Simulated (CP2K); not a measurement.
# CH4BNO (SMILES OC1BN1), step by step, part 2 of 2

CP2K 2026.2.

## Step 3: The doublet cation: energy and gradient at PM6 (run 2)

The input, molecule.inp:

```
&GLOBAL
   PROJECT_NAME molecule
   RUN_TYPE ENERGY_FORCE
   PRINT_LEVEL MEDIUM
&END
&FORCE_EVAL
   METHOD Quickstep
   &DFT
      CHARGE 1
      MULTIPLICITY 2
      UNRESTRICTED_KOHN_SHAM T
      ! Quickstep
      &QS
         METHOD PM6
         EPS_DEFAULT 1.0E-10
         &SE
            &COULOMB
               CUTOFF [angstrom] 50
               RC_RANGE [angstrom] 0
            &END
            &EXCHANGE
               CUTOFF [angstrom] 50
               RC_RANGE [angstrom] 0
            &END
         &END
      &END
      &POISSON
         PERIODIC NONE
         POISSON_SOLVER ANALYTIC
      &END
      &SCF
         SCF_GUESS ATOMIC
         EPS_SCF 1.0E-07
         MAX_SCF 150
         ADDED_MOS 4
         &DIAGONALIZATION
            ALGORITHM STANDARD
         &END
         &MIXING
            METHOD DIRECT_P_MIXING
            ALPHA 0.4
         &END
      &END
      ! extra output
      &PRINT
         &MOMENTS
            PERIODIC F
            REFERENCE COM
            MAX_MOMENT 1
         &END
         &MO ON
            ENERGIES T
            OCCUPATION_NUMBERS T
            NDIGITS 6
            &EACH
               QS_SCF 0
            &END
            ADD_LAST NUMERIC
         &END
         &HIRSHFELD OFF
         &END
      &END
   &END
   &SUBSYS
      ! vacuum box
      &CELL
         ABC [angstrom] 19.4 18.9 18.1
         PERIODIC NONE
      &END
      &COORD
         O      8.883488    10.513672     8.015034
         C      9.231918    10.018074     9.278910
         B     10.299738     8.808383     9.233321
         N      8.974202     8.557214     9.444022
         H      7.992026    10.918042     8.010411
         H      8.946340    10.685297    10.089589
         H     11.407973     8.463656     9.113801
         H      8.175360     7.981958     9.485423
      &END
   &END
   &PRINT
      &FORCES ON
      &END
   &END
&END
```

Started as:

```console
OMP_NUM_THREADS=1 cp2k.psmp -i molecule.inp -o molecule.out
```

Log, cut to the lines that bear on the results:

```text
CP2K| version string:                                       CP2K version 2026.2
[...]
 GLOBAL| Method name                                                        CP2K
[...]
 GLOBAL| Run type                                                   ENERGY_FORCE
[...]
                             - Atoms:                                          8
[...]
                             - Spherical basis functions:                     20
[...]
 Number of electrons:                                                         11
[...]
  *** SCF run converged in    59 steps ***
  Core-core repulsion energy [eV]:                           1296.44042171771162
  Core Hamiltonian energy [eV]:                             -1116.71569080634026
  Two-electron integral energy [eV]:                        -1744.92846952846276
  Electronic energy [eV]:                                   -1989.17992557057141
  Total energy [eV]:                                         -692.73950385285980
  Atomic reference energy [eV]:                               701.62004955626492
  Heat of formation [kcal/mol]:                               204.79026519223342
[...]
 ENERGY| Total FORCE_EVAL ( QS ) energy [hartree]            -25.457709446333638
[...]
```

It took 1.2 s on 1 thread of AMD EPYC 7R43 (Zen 3), shared host; peak memory 0.18 GiB.

## Step 4: The doublet cation: a structure relaxation at PM6 (run 3)

The input, gas.inp:

```
&GLOBAL
   PROJECT_NAME gas
   RUN_TYPE GEO_OPT
   PRINT_LEVEL LOW
&END GLOBAL

&FORCE_EVAL
   METHOD QUICKSTEP
   &DFT
      CHARGE 1
      MULTIPLICITY 2
      UKS T
      &QS
         METHOD PM6
         EPS_DEFAULT 1.0E-10
         &SE
            &COULOMB
               CUTOFF [angstrom] 50
               RC_RANGE [angstrom] 0
            &END COULOMB
            &EXCHANGE
               CUTOFF [angstrom] 50
               RC_RANGE [angstrom] 0
            &END EXCHANGE
         &END SE
      &END QS
      # cluster boundary conditions
      &POISSON
         PERIODIC NONE
         POISSON_SOLVER ANALYTIC
      &END POISSON
      # SCF settings
      &SCF
         SCF_GUESS ATOMIC
         EPS_SCF 1.0E-07
         MAX_SCF 150
         ADDED_MOS 4
         &DIAGONALIZATION
            ALGORITHM STANDARD
         &END DIAGONALIZATION
         &MIXING
            METHOD DIRECT_P_MIXING
            ALPHA 0.4
         &END MIXING
      &END SCF
      &PRINT
         &MOMENTS
            PERIODIC F
            REFERENCE COM
            MAX_MOMENT 1
         &END MOMENTS
         &MULLIKEN OFF
         &END MULLIKEN
         &HIRSHFELD OFF
         &END HIRSHFELD
      &END PRINT
   &END DFT
   # atoms, cell and kinds
   &SUBSYS
      # vacuum box
      &CELL
         ABC 19.4 18.9 18.1
         PERIODIC NONE
      &END CELL
      &COORD
         O      8.883488    10.513672     8.015034
         C      9.231918    10.018074     9.278910
         B     10.299738     8.808383     9.233321
         N      8.974202     8.557214     9.444022
         H      7.992026    10.918042     8.010411
         H      8.946340    10.685297    10.089589
         H     11.407973     8.463656     9.113801
         H      8.175360     7.981958     9.485423
      &END COORD
   &END SUBSYS
&END FORCE_EVAL

# ionic moves
&MOTION
   &GEO_OPT
      OPTIMIZER BFGS
      MAX_ITER 100
      MAX_FORCE 4.5E-04
      RMS_FORCE 3.0E-04
   &END GEO_OPT
   # extra output
   &PRINT
      &TRAJECTORY
         &EACH
            GEO_OPT 1
         &END EACH
      &END TRAJECTORY
      &FORCES ON
         &EACH
            GEO_OPT 1
         &END EACH
      &END FORCES
      &RESTART OFF
      &END RESTART
      &RESTART_HISTORY OFF
      &END RESTART_HISTORY
   &END PRINT
&END MOTION
```

Started as:

```console
OMP_NUM_THREADS=1 cp2k.psmp -i gas.inp -o gas.out
```

Log, cut to the lines that bear on the results:

```text
[...]
 GLOBAL| Run type                                                        GEO_OPT
[...]
                             - Atoms:                                          8
[...]
                             - Spherical basis functions:                     20
[...]
 Number of electrons:                                                         11
[...]
  *** SCF run converged in    59 steps ***
[...]
 ENERGY| Total FORCE_EVAL ( QS ) energy [hartree]            -25.457709446333638
[...]
  *** SCF run converged in    16 steps ***
  Core-core repulsion energy [eV]:                           1285.59174400193479
  Core Hamiltonian energy [eV]:                             -1122.86933573988836
  Two-electron integral energy [eV]:                        -1715.26525626099578
  Electronic energy [eV]:                                   -1980.50196387038591
  Total energy [eV]:                                         -694.91021986845146
  Atomic reference energy [eV]:                               701.62004955626492
  Heat of formation [kcal/mol]:                               154.73236071913450
[...]
 ENERGY| Total FORCE_EVAL ( QS ) energy [hartree]            -25.537481795547130
[...]
```

Wall time 5.1 s (1 thread of AMD EPYC 7R43 (Zen 3), shared host); peak memory 0.18 GiB.

Step by step:

```tsv
step	energy from the first frame kept (eV)	largest force (eV/Å)
1	0.0000	2.9249
4	-0.8991	1.1923
7	-1.0586	0.7559
10	-1.1279	0.2056
13	-1.1348	0.0979
16	-1.1357	0.0494
19	-1.1389	0.4264
22	-1.1527	0.3131
25	-1.1697	0.3789
28	-1.1395	1.2625
31	-1.2007	0.1117
34	-1.2087	0.0879
37	-1.2132	0.0906
40	-1.2136	0.0280
43	-1.2138	0.0302
46	-1.2139	0.0185
49	-1.2139	0.0121
52	-1.2140	0.0075
54	-1.2140	0.0046
```

After the run. Bond lengths: O1–C2 1.349 Å, C2–N4 1.422 Å, B3–N4 1.357 Å, O1–H5 1.009 Å, C2–H6 1.076 Å, B3–H7 1.164 Å, N4–H8 1.032 Å. Angles: O1–C2–N4 109.3°, C2–N4–B3 117.8°, O1–C2–H6 125.9°, N4–C2–H6 124.5°, C2–O1–H5 112.5°, C2–N4–H8 116.4°, B3–N4–H8 125.8°, N4–B3–H7 178.0°.

## Step 5: Energy and forces at PM6 (run 4)

The input, gas.inp:

```
&FORCE_EVAL
  METHOD QUICKSTEP
  &DFT
    CHARGE 0
    MULTIPLICITY 1
    &QS
      METHOD PM6
      EPS_DEFAULT 1.0E-10
      &SE
        &COULOMB
          CUTOFF [angstrom] 50
          RC_RANGE [angstrom] 0
        &END COULOMB
        &EXCHANGE
          CUTOFF [angstrom] 50
          RC_RANGE [angstrom] 0
        &END EXCHANGE
      &END SE
    &END QS
    &POISSON
      PERIODIC NONE
      POISSON_SOLVER ANALYTIC
    &END POISSON
    &SCF
      SCF_GUESS ATOMIC
      EPS_SCF 1.0E-07
      MAX_SCF 80
      ADDED_MOS 8
      &DIAGONALIZATION
        ALGORITHM STANDARD
      &END DIAGONALIZATION
      &MIXING
        METHOD DIRECT_P_MIXING
        ALPHA 0.4
      &END MIXING
    &END SCF
    &PRINT
      &MOMENTS
        PERIODIC F
        REFERENCE COM
        MAX_MOMENT 1
      &END MOMENTS
      &MO ON
        ENERGIES T
        OCCUPATION_NUMBERS T
        NDIGITS 6
        &EACH
          QS_SCF 0
        &END EACH
        ADD_LAST NUMERIC
      &END MO
      &HIRSHFELD OFF
      &END HIRSHFELD
    &END PRINT
  &END DFT
  &SUBSYS
    &CELL
      ABC [angstrom] 19.6 19.2 18.4
      PERIODIC NONE
    &END CELL
    &COORD
      O      9.370680    10.329168     8.246792
      C      8.840518     9.800260     9.368268
      B     10.641792     8.291724     8.987572
      N      9.509480     8.583710     9.676698
      H      8.926717    11.195720     7.980222
      H      7.981710    10.173874     9.897028
      H     11.618290     8.008496     8.420693
      H      9.088846     8.004280    10.419777
    &END COORD
  &END SUBSYS
  &PRINT
    &FORCES ON
    &END FORCES
  &END PRINT
&END FORCE_EVAL

&GLOBAL
  PROJECT gas
  RUN_TYPE ENERGY_FORCE
  PRINT_LEVEL MEDIUM
&END GLOBAL
```

Started as:

```console
OMP_NUM_THREADS=1 cp2k.psmp -i gas.inp -o gas.out
```

Log:

```text
CP2K| version string:                                       CP2K version 2026.2
 CP2K| Input file name                                                   gas.inp

 GLOBAL| Basis set file name                                           BASIS_SET
 GLOBAL| Potential file name                                           POTENTIAL
 GLOBAL| Coordinate file name                                      __STD_INPUT__
 GLOBAL| Method name                                                        CP2K
 GLOBAL| Project name                                                        gas
 GLOBAL| Run type                                                   ENERGY_FORCE
 GLOBAL| FFT library                                                       FFTW3
 GLOBAL| Diagonalization library                                       ScaLAPACK
 GLOBAL| Global print level                                               MEDIUM
 GLOBAL| Total number of message passing processes                             1
 GLOBAL| Number of threads for this process                                    1
 GLOBAL| CPU model name                          AMD EPYC 7R43 64-Core Processor

 CELL| Volume [angstrom^3]:                                          6924.288000
 CELL| Vector a [angstrom]:      19.600     0.000     0.000   |a| =    19.600000
 CELL| Vector b [angstrom]:       0.000    19.200     0.000   |b| =    19.200000
 CELL| Vector c [angstrom]:       0.000     0.000    18.400   |c| =    18.400000
 CELL| Angle (b,c), alpha [degree]:                                    90.000000
 CELL| Angle (a,c), beta  [degree]:                                    90.000000
 CELL| Angle (a,b), gamma [degree]:                                    90.000000
 CELL| Numerically orthorhombic:                                             YES
 CELL| Periodicity                                                          NONE

 GENERATE|  Preliminary Number of Bonds generated:                             0
 GENERATE|  Achieved consistency in connectivity generation.

                                   2008 - 2015

 SEMIEMPIRICAL|                             Coulomb Integral cutoff/taper values
 SEMIEMPIRICAL| Cutoff [a.u.]                                             94.486
 SEMIEMPIRICAL| Taper  [a.u.]                                             94.486
 SEMIEMPIRICAL| Range  [a.u.]                                              0.000

 SEMIEMPIRICAL|                            Exchange Integral cutoff/taper values
 SEMIEMPIRICAL| Cutoff [a.u.]                                             94.486
 SEMIEMPIRICAL| Taper  [a.u.]                                             94.486
 SEMIEMPIRICAL| Range  [a.u.]                                              0.000

 ATOMIC KIND INFORMATION

  1. Atomic kind: O                                     Number of atoms:       1

     Orbital Basis Set                                             Oxygen_STO-6G

       Number of orbital shell sets:                                           2
       Number of orbital shells:                                               2
       Number of primitive Cartesian functions:                               12
       Number of Cartesian basis functions:                                    4
       Number of spherical basis functions:                                    4
       Norm type:                                                              2

     AE Potential information for                                         Oxygen
       Gaussian exponent of the core charge distribution:               3.753049
       Electronic configuration (s p d ...):                       2   4   0   0

  2. Atomic kind: C                                     Number of atoms:       1

     Orbital Basis Set                                             Carbon_STO-6G

       Number of orbital shell sets:                                           2
       Number of orbital shells:                                               2
       Number of primitive Cartesian functions:                               12
       Number of Cartesian basis functions:                                    4
       Number of spherical basis functions:                                    4
       Norm type:                                                              2

     AE Potential information for                                         Carbon
       Gaussian exponent of the core charge distribution:               3.373250
       Electronic configuration (s p d ...):                       2   2   0   0

  3. Atomic kind: B                                     Number of atoms:       1

     Orbital Basis Set                                              Boron_STO-6G

       Number of orbital shell sets:                                           2
       Number of orbital shells:                                               2
       Number of primitive Cartesian functions:                               12
       Number of Cartesian basis functions:                                    4
       Number of spherical basis functions:                                    4
       Norm type:                                                              2

     AE Potential information for                                          Boron
       Gaussian exponent of the core charge distribution:               2.974420
       Electronic configuration (s p d ...):                       2   1   0   0

  4. Atomic kind: N                                     Number of atoms:       1

     Orbital Basis Set                                           Nitrogen_STO-6G

[... 92 lines left out ...]
  Step     Update method      Time    Convergence         Total energy    Change
[... 31 lines left out ...]
    31 DIIS/Diag.  0.78E-06    0.0     0.00000870       -25.7261591936 -7.15E-11
    32 DIIS/Diag.  0.70E-06    0.0     0.00000816       -25.7261591936 -3.82E-11
    33 DIIS/Diag.  0.63E-06    0.0     0.00001025       -25.7261591937 -3.20E-11
    34 DIIS/Diag.  0.53E-06    0.0     0.00001046       -25.7261591937 -3.43E-11
    35 DIIS/Diag.  0.63E-06    0.0     0.00000394       -25.7261591937  3.08E-11
    36 DIIS/Diag.  0.59E-06    0.0     0.00000282       -25.7261591937 -1.49E-11
    37 DIIS/Diag.  0.57E-06    0.0     0.00000156       -25.7261591937 -1.07E-11
    38 DIIS/Diag.  0.55E-06    0.0     0.00000052       -25.7261591937 -6.34E-12
    39 DIIS/Diag.  0.56E-06    0.0     0.00000186       -25.7261591937  2.34E-13
    40 DIIS/Diag.  0.54E-06    0.0     0.00000137       -25.7261591937 -6.86E-12
    41 DIIS/Diag.  0.53E-06    0.0     0.00000103       -25.7261591937 -5.22E-12
    42 DIIS/Diag.  0.52E-06    0.0     0.00000090       -25.7261591937 -4.01E-12
    43 DIIS/Diag.  0.51E-06    0.0     0.00000123       -25.7261591937 -3.50E-12
    44 DIIS/Diag.  0.50E-06    0.0     0.00000108       -25.7261591937 -4.31E-12
    45 DIIS/Diag.  0.49E-06    0.0     0.00000101       -25.7261591937 -3.79E-12
    46 DIIS/Diag.  0.48E-06    0.0     0.00000100       -25.7261591937 -3.47E-12
    47 DIIS/Diag.  0.47E-06    0.0     0.00000102       -25.7261591937 -3.34E-12
    48 DIIS/Diag.  0.46E-06    0.0     0.00000098       -25.7261591937 -3.32E-12
    49 DIIS/Diag.  0.45E-06    0.0     0.00000095       -25.7261591937 -3.08E-12
    50 DIIS/Diag.  0.44E-06    0.0     0.00000094       -25.7261591937 -2.91E-12
    51 DIIS/Diag.  0.43E-06    0.0     0.00000092       -25.7261591937 -2.83E-12
    52 DIIS/Diag.  0.42E-06    0.0     0.00000090       -25.7261591937 -2.69E-12
    53 DIIS/Diag.  0.41E-06    0.0     0.00000088       -25.7261591937 -2.60E-12
    54 DIIS/Diag.  0.40E-06    0.0     0.00000087       -25.7261591937 -2.43E-12
    55 DIIS/Diag.  0.39E-06    0.0     0.00000085       -25.7261591937 -2.37E-12
    56 DIIS/Diag.  0.38E-06    0.0     0.00000083       -25.7261591937 -2.24E-12
    57 DIIS/Diag.  0.38E-06    0.0     0.00000081       -25.7261591937 -2.15E-12
    58 DIIS/Diag.  0.37E-06    0.0     0.00000080       -25.7261591937 -2.06E-12
    59 DIIS/Diag.  0.36E-06    0.0     0.00000078       -25.7261591938 -1.95E-12
    60 DIIS/Diag.  0.35E-06    0.0     0.00000076       -25.7261591938 -1.89E-12
    61 DIIS/Diag.  0.35E-06    0.0     0.00000075       -25.7261591938 -1.79E-12
    62 DIIS/Diag.  0.34E-06    0.0     0.00000073       -25.7261591938 -1.72E-12
    63 DIIS/Diag.  0.33E-06    0.0     0.00000072       -25.7261591938 -1.64E-12
    64 DIIS/Diag.  0.32E-06    0.0     0.00000070       -25.7261591938 -1.58E-12
    65 DIIS/Diag.  0.32E-06    0.0     0.00000069       -25.7261591938 -1.49E-12
    66 DIIS/Diag.  0.31E-06    0.0     0.00000067       -25.7261591938 -1.41E-12
    67 DIIS/Diag.  0.30E-06    0.0     0.00000066       -25.7261591938 -1.41E-12
    68 DIIS/Diag.  0.30E-06    0.0     0.00000065       -25.7261591938 -1.31E-12
    69 DIIS/Diag.  0.29E-06    0.0     0.00000063       -25.7261591938 -1.27E-12
    70 DIIS/Diag.  0.28E-06    0.0     0.00000062       -25.7261591938 -1.20E-12
    71 DIIS/Diag.  0.28E-06    0.0     0.00000061       -25.7261591938 -1.19E-12
    72 DIIS/Diag.  0.27E-06    0.0     0.00000059       -25.7261591938 -1.04E-12
    73 DIIS/Diag.  0.27E-06    0.0     0.00000058       -25.7261591938 -1.07E-12
    74 DIIS/Diag.  0.26E-06    0.0     0.00000057       -25.7261591938 -9.81E-13
    75 DIIS/Diag.  0.26E-06    0.0     0.00000056       -25.7261591938 -1.01E-12
    76 DIIS/Diag.  0.25E-06    0.0     0.00000055       -25.7261591938 -9.27E-13
    77 DIIS/Diag.  0.24E-06    0.0     0.00000053       -25.7261591938 -8.92E-13
    78 DIIS/Diag.  0.24E-06    0.0     0.00000052       -25.7261591938 -8.49E-13
    79 DIIS/Diag.  0.23E-06    0.0     0.00000051       -25.7261591938 -8.31E-13
    80 DIIS/Diag.  0.23E-06    0.0     0.00000050       -25.7261591938 -7.74E-13

  Leaving inner SCF loop after reaching    80 steps.

  Core-core repulsion energy [eV]:                           1285.59168256191197
  Core Hamiltonian energy [eV]:                             -1146.69372219669663
  Two-electron integral energy [eV]:                        -1677.88470668395712
  Electronic energy [eV]:                                   -1985.63607553867496

  Total energy [eV]:                                         -700.04439297676299

  Atomic reference energy [eV]:                               701.62004955626492
  Heat of formation [kcal/mol]:                                36.33550679710509

 *******************************************************************************
 *   ___                                                                       *
 *  /   \                                                                      *
 * [ABORT]                                                                     *
 *  \___/     SCF run NOT converged. To continue the calculation regardless,   *
 *    |             please set the keyword IGNORE_CONVERGENCE_FAILURE.         *
 *  O/|                                                                        *
 * /| |                                                                        *
 * / \                                                            qs_scf.F:702 *
 *******************************************************************************

 ===== Routine Calling Stack =====

            4 scf_env_do_scf
            3 qs_energies
            2 qs_forces
            1 CP2K
```

Run time: 1.1 s. Hardware: 1 thread of AMD EPYC 7R43 (Zen 3), shared host; peak memory 0.17 GiB.

The iterations ended before the threshold was met.

## Step 6: Outcome

This closing draws on all 2 parts.

```
                                                               quantity                      value
                                    run 1, PM6: total energy at the end               -25.81224 Eh
                                              run 1, PM6: dipole moment                     2.32 D
                                          run 1, PM6: heat of formation             -17.7 kcal/mol
                                    doublet cation, run 2: total energy               -25.45771 Eh
              doublet cation, run 2: HOMO energy (highest over α and β)                  -17.02 eV
               doublet cation, run 2: LUMO energy (lowest over α and β)                   -9.26 eV
       doublet cation, run 2: heat of formation at this unrelaxed shape             204.8 kcal/mol
                        doublet cation, run 2: largest force on an atom                 5.784 eV/Å
                         doublet cation, run 3: total energy at the end               -25.53748 Eh
                               doublet cation, run 3: heat of formation             154.7 kcal/mol
                                                             run 4, PM6  no result (not converged)
adiabatic ionisation energy (to the doublet cation, no zero-point term)                   7.477 eV
```

What this shows: The adiabatic ionisation energy (to the doublet cation, no zero-point term) is 7.48 eV (172 kcal/mol). The second species lost a bond as it relaxed, so this leads to another structure. The optimisation (run 1, PM6) took 15 steps. The optimisation (doublet cation, run 3) took 53 steps. 1 of the 4 runs did not end normally.
